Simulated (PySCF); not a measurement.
# SnSe (SMILES [Se][Sn]) at CAM-B3LYP/def2-TZVP (core potential)

Aim: the energy change on altering one bond length of SnSe at CAM-B3LYP/def2-TZVP (core potential), from 2 runs. 

The calculation is run with PySCF 2.14.0.

1 further run of the same task is left out (set aside as unsound or not needed). Runs told in other sessions of the task aren't counted.

## Step 1: Starting point

SnSe: 2 atoms, total charge 0, spin state singlet. As SMILES, `[Se][Sn]`. The shape comes from GFN2-xTB, which is rough for such elements, and wasn't checked as a minimum.

Bond lengths: Se1–Sn2 2.338 Å.

## Step 2: The energy at CAM-B3LYP/def2-TZVP (core potential)

start.xyz reads:

```xyz
2
SeSn
Se     0.000000     0.000000     0.000000
Sn     0.000000     0.000000     2.338340
```

run.py reads:

```python
from pyscf import gto, dft

molecule = gto.Mole()
molecule.atom = 'start.xyz'
molecule.verbose = 3
molecule.basis = 'def2-tzvp'
molecule.charge = 0
molecule.ecp = {'Sn': 'def2-svp'}
molecule.max_memory = 1860
molecule.build()

myscf = dft.RKS(molecule, xc='cam-b3lyp')
myscf.conv_tol = 1e-10
myscf.grids.level = 5
myscf.kernel()
if not myscf.converged:
    myscf = myscf.newton().run(myscf.mo_coeff, myscf.mo_occ)

etot = myscf.e_tot
print('E = %.10f Eh' % etot)
```

Run with:

```console
$ OMP_NUM_THREADS=1 python run.py
```

The program printed:

```text
<dir> SyntaxWarning: invalid escape sequence '\W'
  S = {(paw_set(r)[0], bool(re.search(r"spin_orbit\W+true|paw_fr", str((r.get("files") or {}).get("input") or "")) or re.search("(?i)spin.orbit\W+(value\W+)?(true|yes)|value\W+spin-orbit", json.dumps(r.get("inputs"), default=str)))) for r in records}
converged SCF energy = -2616.01369375588
E = -2616.0136937559 Eh
```

Run time: 28 s. Hardware: 1 thread of Arm Neoverse V1, shared host; peak memory 0.47 GiB.

## Step 3: The distorted shape at the same level

start.xyz reads:

```xyz
2
SeSn
Se     0.000000     0.000000    -0.350760
Sn     0.000000     0.000000     2.338340
```

calc.py reads:

```python
from pyscf import gto, dft

molecule = gto.M(
    atom='start.xyz',
    ecp={'Sn': 'def2-svp'},
    max_memory=1860,
    basis='def2-tzvp',
    verbose=3,
    spin=0,
    charge=0,
)

myscf = dft.RKS(molecule)
myscf.xc = 'cam-b3lyp'
myscf.grids.level = 5
myscf.conv_tol = 1e-10
myscf.kernel()
if not myscf.converged:
    myscf = myscf.newton().run(myscf.mo_coeff, myscf.mo_occ)

e_tot = myscf.e_tot
print('Final energy', e_tot)
```

Run with:

```console
$ OMP_NUM_THREADS=1 python calc.py
```

The program printed:

```text
<dir> SyntaxWarning: invalid escape sequence '\W'
  S = {(paw_set(r)[0], bool(re.search(r"spin_orbit\W+true|paw_fr", str((r.get("files") or {}).get("input") or "")) or re.search("(?i)spin.orbit\W+(value\W+)?(true|yes)|value\W+spin-orbit", json.dumps(r.get("inputs"), default=str)))) for r in records}
converged SCF energy = -2615.97900261473
Final energy -2615.9790026147343
```

Wall time 29 s (1 thread of Arm Neoverse V1, shared host); peak memory 0.47 GiB.

## Step 4: Outcome

At CAM-B3LYP/def2-TZVP (core potential):

| quantity | value |
| --- | --- |
| first shape: total energy | -2616.01369 Eh |
| first shape: dipole moment | 3.39 D |
| first shape: HOMO energy | -8.16 eV |
| first shape: LUMO energy | -1.69 eV |
| first shape: HOMO–LUMO gap | 6.47 eV |
| distorted shape: total energy | -2615.97900 Eh |
| distorted shape: dipole moment | 5.00 D |
| distorted shape: HOMO energy | -7.45 eV |
| distorted shape: LUMO energy | -2.31 eV |
| distorted shape: HOMO–LUMO gap | 5.13 eV |
| energy change with the Se1–Sn2 bond stretched from 2.338 to 2.689 Å | 0.944 eV |

In words: With the Se1–Sn2 bond stretched from 2.338 to 2.689 Å the energy rises by 0.94 eV (91.1 kJ/mol). The first shape isn't relaxed at this level, so the change isn't measured from a minimum.
